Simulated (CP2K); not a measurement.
# ZrH2Cl2 (SMILES [H][Zr]([H])([Cl])[Cl]): IPEA1-xTB, part 2 of 2

CP2K 2026.2. The steps go on from the part before.

## (3) The doublet anion, same level

Contents of molecule.xyz:

```xyz
5

Zr     0.210050    -0.000140     0.144380
H      0.024700    -0.016800     1.945890
H      1.829850     0.020350    -0.667150
Cl    -1.046170     1.735040    -0.696290
Cl    -1.018420    -1.738450    -0.726830
```

Contents of gas.inp:

```
&GLOBAL
 PROJECT gas
 RUN_TYPE ENERGY
 PRINT_LEVEL MEDIUM
&END GLOBAL

&FORCE_EVAL
 METHOD QS
 &DFT
  CHARGE -1
  MULTIPLICITY 2
  UKS T
  # Quickstep
  &QS
   METHOD XTB
   EPS_DEFAULT 1.0E-10
   &XTB
    GFN_TYPE TBLITE
    &TBLITE
     METHOD IPEA1
    &END TBLITE
    CHECK_ATOMIC_CHARGES F
   &END XTB
  &END QS
  &POISSON
   PERIODIC NONE
   POISSON_SOLVER ANALYTIC
  &END POISSON
  # SCF settings
  &SCF
   SCF_GUESS ATOMIC
   EPS_SCF 1.0E-07
   MAX_SCF 150
   ADDED_MOS 8
   &DIAGONALIZATION
    ALGORITHM STANDARD
   &END DIAGONALIZATION
   &MIXING
    METHOD DIRECT_P_MIXING
    ALPHA 0.4
   &END MIXING
   &SMEAR ON
    METHOD FERMI_DIRAC
    ELECTRONIC_TEMPERATURE [K] 300
   &END SMEAR
  &END SCF
  # extra output
  &PRINT
   &MOMENTS
    PERIODIC F
    REFERENCE COM
    MAX_MOMENT 1
   &END MOMENTS
   &MO ON
    ENERGIES T
    OCCUPATION_NUMBERS T
    NDIGITS 6
    &EACH
     QS_SCF 0
    &END EACH
    ADD_LAST NUMERIC
   &END MO
   &HIRSHFELD OFF
   &END HIRSHFELD
  &END PRINT
 &END DFT
 # atoms, cell and kinds
 &SUBSYS
  &CELL
   ABC 12.9 13.5 12.7
   PERIODIC NONE
  &END CELL
  &TOPOLOGY
   COORD_FILE_NAME molecule.xyz
   COORD_FILE_FORMAT XYZ
   &CENTER_COORDINATES
   &END CENTER_COORDINATES
  &END TOPOLOGY
 &END SUBSYS
&END FORCE_EVAL
```

The run is started by

```console
$ OMP_NUM_THREADS=1 cp2k.psmp gas.inp > gas.out
```

Standard output:

```text
CP2K| version string:                                       CP2K version 2026.2
 CP2K| Input file name                                                   gas.inp

 GLOBAL| Basis set file name                                           BASIS_SET
 GLOBAL| Potential file name                                           POTENTIAL
 GLOBAL| Coordinate file name                                       molecule.xyz
 GLOBAL| Method name                                                        CP2K
 GLOBAL| Project name                                                        gas
 GLOBAL| Run type                                                         ENERGY
 GLOBAL| FFT library                                                       FFTW3
 GLOBAL| Diagonalization library                                       ScaLAPACK
 GLOBAL| Global print level                                               MEDIUM
 GLOBAL| Total number of message passing processes                             1
 GLOBAL| Number of threads for this process                                    1
 GLOBAL| CPU model name                                                  UNKNOWN

 CELL| Volume [angstrom^3]:                                          2211.705000
 CELL| Vector a [angstrom]:      12.900     0.000     0.000   |a| =    12.900000
 CELL| Vector b [angstrom]:       0.000    13.500     0.000   |b| =    13.500000
 CELL| Vector c [angstrom]:       0.000     0.000    12.700   |c| =    12.700000
 CELL| Angle (b,c), alpha [degree]:                                    90.000000
 CELL| Angle (a,c), beta  [degree]:                                    90.000000
 CELL| Angle (a,b), gamma [degree]:                                    90.000000
 CELL| Numerically orthorhombic:                                             YES
 CELL| Periodicity                                                          NONE

 GENERATE|  Preliminary Number of Bonds generated:                             0
 GENERATE|  Achieved consistency in connectivity generation.

                  #####   #####        #     #   #     #       #
                 #     # #     #      #    ##### #     #   # #####  ####
                 #     # #           #       #   ###   #       #   #    #
                 #     #  #####     #        #   #  #  #   #   #   ######
                 #   # #       #   #         #   #   # #   #   #   #
                 #    #  #     #  #          #   #  #  # # #   #    #   #
                  #### #  #####  #           #   ###   ##  #   #     ###

                                   IPEA1-xTB
                                 Version 0.0

 xTB| Parameter file                                             xTB1_parameters
 xTB| Basis expansion STO-NG                                                   6
 xTB| Basis expansion STO-NG for Hydrogen                                      4
 xTB| Repulsive pair potential accuracy                               0.1000E-09
 xTB| Repulsive enhancement factor                                      0.000000
 xTB| Halogen interaction potential                                            T
 xTB| Halogen interaction potential cutoff radius                         20.000
 xTB| Nonbonded interactions                                                   F
 xTB| vdW potential type:                                              DFTD3(BJ)
 xTB| D3 Dispersion: Parameter                                         dftd3.dat
 xTB| Huckel constants ks kp kd                        1.850     2.250     2.000
 xTB| Huckel constants ksp k2sh                                  2.080     2.850
 xTB| Mataga-Nishimoto exponent                                            2.000
 xTB| Repulsion potential exponent                                         1.500
 xTB| Coordination number scaling kcn(s) kcn(p) kc     0.006    -0.003    -0.005
 xTB| Electronegativity scaling                                           -0.007
 xTB| Halogen potential scaling kxr kx2                          1.300     0.440
 xTB| SCC mixer:                                                       AUTO
 xTB| tblite accuracy:                                                 1.000E+00
 xTB| tblite SCC mixer damping:                                            0.400
 xTB| tblite SCC mixer iterations:                                           250
 xTB| tblite SCC mixer memory:                                               250
 xTB| tblite SCC mixer solver:                                         GVD
 xTB| tblite SCC mixer omega0:                                         1.000E-02
 xTB| tblite SCC mixer min weight:                                     1.000E+00
 xTB| tblite SCC mixer max weight:                                     1.000E+05
 xTB| tblite SCC mixer weight factor:                                  1.000E-02

 ATOMIC KIND INFORMATION

  1. Atomic kind: Zr                                    Number of atoms:       1

     Orbital Basis Set                                                 Zr_STO-6G

       Number of orbital shell sets:                                           3
       Number of orbital shells:                                               3
       Number of primitive Cartesian functions:                               16
       Number of Cartesian basis functions:                                   10
       Number of spherical basis functions:                                    9
       Norm type:                                                              3

     AE Potential information for                                      Zirconium
       Gaussian exponent of the core charge distribution:               0.951249
       Electronic configuration (s p d ...):                       2   0   2   0

  2. Atomic kind: H                                     Number of atoms:       2

     Orbital Basis Set                                                 H _STO-7G

       Number of orbital shell sets:                                           2
       Number of orbital shells:                                               2
       Number of primitive Cartesian functions:                               11
       Number of Cartesian basis functions:                                    2
       Number of spherical basis functions:                                    2
       Norm type:                                                              3

     AE Potential information for                                       Hydrogen
       Gaussian exponent of the core charge distribution:              12.500000
       Electronic configuration (s p d ...):                       1   0   0   0

  3. Atomic kind: Cl                                    Number of atoms:       2

     Orbital Basis Set                                                 Cl_STO-6G

       Number of orbital shell sets:                                           3
       Number of orbital shells:                                               3
       Number of primitive Cartesian functions:                               16
       Number of Cartesian basis functions:                                   10
       Number of spherical basis functions:                                    9
       Norm type:                                                              3

     AE Potential information for                                       Chlorine
       Gaussian exponent of the core charge distribution:               2.040608
       Electronic configuration (s p d ...):                       2   5   0   0

 MOLECULE KIND INFORMATION

 All atoms are their own molecule, skipping detailed information

 TOTAL NUMBERS AND MAXIMUM NUMBERS

  Total number of            - Atomic kinds:                                   3
                             - Atoms:                                          5
                             - Shell sets:                                    13
                             - Shells:                                        13
                             - Primitive Cartesian functions:                 70
                             - Cartesian basis functions:                     34
                             - Spherical basis functions:                     31

  Maximum angular momentum of the orbital basis functions:                     2

 MODULE QUICKSTEP: ATOMIC COORDINATES IN ANGSTROM

   Atom Kind Element         X             Y             Z       Z(eff)     Mass
      1    1 Zr   40      6.268210      6.751565      5.884850   4.0000  91.2240
      2    2 H     1      6.082860      6.734905      7.686360   1.0000   1.0079
      3    2 H     1      7.888010      6.772055      5.073320   1.0000   1.0079
      4    3 Cl   17      5.011990      8.486745      5.044180   7.0000  35.4530
      5    3 Cl   17      5.039740      5.013255      5.013640   7.0000  35.4530

 SCF PARAMETERS         Density guess:                                    ATOMIC
                        --------------------------------------------------------
                        max_scf:                                             150
                        max_scf_history:                                       0
                        max_diis:                                              4
                        --------------------------------------------------------
                        eps_scf:                                        1.00E-07
                        eps_scf_history:                                0.00E+00
                        eps_diis:                                       1.00E-01
                        eps_eigval:                                     1.00E-05
                        --------------------------------------------------------
                        level_shift [a.u.]:                             0.000000
                        added MOs                                        20    8
                        --------------------------------------------------------
                        Mixing method:                           DIRECT_P_MIXING
                        --------------------------------------------------------
                        Smear method:                                FERMI_DIRAC
                        Electronic temperature [K]:                        300.0
                        Electronic temperature [a.u.]:                  9.50E-04
                        Accuracy threshold:                             1.00E-10
                        --------------------------------------------------------
                        No outer SCF

 PW_GRID| Information for grid number                                          1
 PW_GRID| Cutoff [a.u.]                                                      1.0
 PW_GRID| spherical cutoff:                                                   NO
 PW_GRID|   Bounds   1             -6       5                Points:          12
 PW_GRID|   Bounds   2             -6       5                Points:          12
 PW_GRID|   Bounds   3             -6       5                Points:          12
 PW_GRID| Volume element (a.u.^3)   8.637         Volume (a.u.^3)     14925.3253
 PW_GRID| Grid span                                                    FULLSPACE

 POISSON| Solver                                                        ANALYTIC
 POISSON| Periodicity                                                       NONE

 Extrapolation method: initial_guess

 Spin 1

 Number of electrons:                                                         11
 Number of occupied orbitals:                                                 13
 Number of molecular orbitals:                                                31

 Spin 2

 Number of electrons:                                                         10
 Number of occupied orbitals:                                                 10
 Number of molecular orbitals:                                                18

 Number of orbital functions:                                                 31
 Number of independent orbital functions:                                     31

 SCF WAVEFUNCTION OPTIMIZATION

  Step     Update method      Time    Convergence         Total energy    Change
  ------------------------------------------------------------------------------
     1 TBLite/Diag 0.40E+00    0.0     0.24061542       -11.6105837263 -1.16E+01
     2 TBLite/Diag 0.40E+00    0.0     0.12173243       -11.7293312174 -1.19E-01
     3 TBLite/Diag 0.40E+00    0.0     0.00487890       -11.7296180494 -2.87E-04
     4 TBLite/Diag 0.40E+00    0.0     0.00760130       -11.7297191136 -1.01E-04
     5 TBLite/Diag 0.40E+00    0.0     0.00159039       -11.7297461712 -2.71E-05
     6 TBLite/Diag 0.40E+00    0.0     0.00023499       -11.7297494003 -3.23E-06
     7 TBLite/Diag 0.40E+00    0.0     0.00004895       -11.7297495160 -1.16E-07
     8 TBLite/Diag 0.40E+00    0.0     0.00001235       -11.7297496233 -1.07E-07
     9 TBLite/Diag 0.40E+00    0.0     0.00000136       -11.7297496102  1.32E-08
    10 TBLite/Diag 0.40E+00    0.0     0.00000164       -11.7297496014  8.84E-09
    11 TBLite/Diag 0.40E+00    0.0     0.00000024       -11.7297496000  1.33E-09
    12 TBLite/Diag 0.40E+00    0.0     2.1705E-09       -11.7297496000  4.57E-12

  *** SCF run converged in    12 steps ***

  Core Hamiltonian energy:                                    -11.84990699275067
  Repulsive potential energy:                                   0.04587638093292
  Electrostatic energy:                                         0.08404499550620
  Self-consistent dispersion energy:                            0.00000000000000
  Non-self consistent dispersion energy:                       -0.00172445678069
  Correction for halogen bonding:                               0.00000000000000
  Electronic entropic energy:                                  -0.00004640338263
  Fermi energy:                                                -0.13968420762994

  Total energy:                                               -11.72974960002528
  Total energy (extrapolated to T->0):                        -11.72972639833396

 MULLIKEN POPULATION ANALYSIS

 # Atom  Element  Kind  Atomic population (alpha,beta)   Net charge  Spin moment
      1   Zr         1           2.345072     1.283957     0.370972     1.061115
      2   H          2           0.632892     0.643302    -0.276194    -0.010410
      3   H          2           0.632904     0.643352    -0.276255    -0.010448
      4   Cl         3           3.693103     3.716456    -0.409559    -0.023353
      5   Cl         3           3.692791     3.716172    -0.408963    -0.023381
 # Total charge and spin        10.996762    10.003238    -1.000000

 TB_DIPOLE| Dipole type                                             non-periodic
 TB_DIPOLE| Ref. Point [Bohr]      10.84771438      12.75737575      10.43353530
 TB_DIPOLE| Moment [a.u.]           0.17529688      -0.00276843       0.12011057
 TB_DIPOLE| Moment [Debye]          0.44556019      -0.00703666       0.30529060
 TB_DIPOLE| Derivative [a.u.]       0.00000000       0.00000000       0.00000000

 MO| ALPHA EIGENVALUES AND OCCUPATION NUMBERS
 MO|
 MO|  Index      Eigenvalue [a.u.]        Eigenvalue [eV]             Occupation
 MO|      1              -0.822454             -22.380099               1.000000
 MO|      2              -0.817085             -22.234014               1.000000
 MO|      3              -0.415915             -11.317632               1.000000
[... 27 lines of this table left out ...]
 MO|     31               2.552095              69.446038               0.000000
 MO| Sum:                                                              10.996762
 MO| E(Fermi):           -0.139684 a.u.         -3.801001 eV

 MO| BETA EIGENVALUES AND OCCUPATION NUMBERS
 MO|
 MO|  Index      Eigenvalue [a.u.]        Eigenvalue [eV]             Occupation
 MO|      1              -0.818409             -22.270055               1.000000
 MO|      2              -0.813065             -22.124625               1.000000
 MO|      3              -0.408421             -11.113699               1.000000
[... 14 lines of this table left out ...]
 MO|     18               0.075724               2.060552               0.000000
 MO| Sum:                                                              10.003238
 MO| E(Fermi):           -0.139684 a.u.         -3.801001 eV

 ENERGY| Total FORCE_EVAL ( QS ) energy [hartree]            -11.729749600025279

 MEMORY| Estimated peak process memory [MiB]                                 143

 -------------------------------------------------------------------------------
 ----                             MULTIGRID INFO                            ----
 -------------------------------------------------------------------------------
 total grid count     :          1892              cutoff [a.u.]            1.00

 -------------------------------------------------------------------------------
 -                                                                             -
 -                                T I M I N G                                  -
 -                                                                             -
 -------------------------------------------------------------------------------
 SUBROUTINE                       CALLS  ASD         SELF TIME        TOTAL TIME
                                MAXIMUM       AVERAGE  MAXIMUM  AVERAGE  MAXIMUM
 CP2K                                 1  1.0    0.002    0.002    0.034    0.034
 qs_energies                          1  2.0    0.000    0.000    0.026    0.026
 scf_env_do_scf                       1  3.0    0.000    0.000    0.023    0.023
 scf_env_do_scf_inner_loop           12  4.0    0.001    0.001    0.023    0.023
 qs_scf_new_mos                      12  5.0    0.000    0.000    0.020    0.020
 calculate_dm_sparse                 26  6.0    0.000    0.000    0.011    0.011
 cp_dbcsr_plus_fm_fm_t               26  7.0    0.000    0.000    0.011    0.011
 dbcsr_multiply_generic              26  8.0    0.001    0.001    0.008    0.008
 make_m2s                            52  9.0    0.000    0.000    0.004    0.004
 eigensolver                         25  6.0    0.001    0.001    0.004    0.004
 qs_init_subsys                       1  2.0    0.001    0.001    0.004    0.004
 copy_dbcsr_to_fm                    48  6.4    0.000    0.000    0.004    0.004
 qs_diis_b_step                      11  6.0    0.000    0.000    0.003    0.003
 dbcsr_complete_redistribute         99  8.2    0.002    0.002    0.003    0.003
 cp_fm_syevd                         25  7.0    0.003    0.003    0.003    0.003
 -------------------------------------------------------------------------------

 -------------------------------------------------------------------------------
```

Wall time 0.24 s (1 thread of Arm Neoverse V2, shared host).

## (4) Outcome

The summary covers parts 1 to 2.

At IPEA1-xTB:

| quantity | value |
| --- | --- |
| singlet ZrH2Cl2: total energy | -11.50326 Eh |
| singlet ZrH2Cl2: dipole moment (from atomic charges alone) | 1.77 D |
| singlet ZrH2Cl2: HOMO energy | -12.57 eV |
| singlet ZrH2Cl2: LUMO energy | -8.62 eV |
| singlet ZrH2Cl2: HOMO–LUMO gap | 3.95 eV |
| doublet anion: total energy | -11.72975 Eh |
| doublet anion: HOMO energy (highest over α and β) | -3.95 eV |
| doublet anion: LUMO energy (lowest over α and β) | -3.65 eV |
| vertical electron affinity (to the doublet anion) | 6.163 eV |

**Reading.** At fixed nuclei the extra electron is bound by 6.16 eV (142 kcal/mol). A minimal valence basis can't be trusted even for the sign of an electron affinity. xTB total energies overstate such differences by several eV unless an empirical shift is taken off; none is applied here. The dipole (singlet ZrH2Cl2) comes from point charges on the atoms alone, without atomic dipoles, so it is partial.
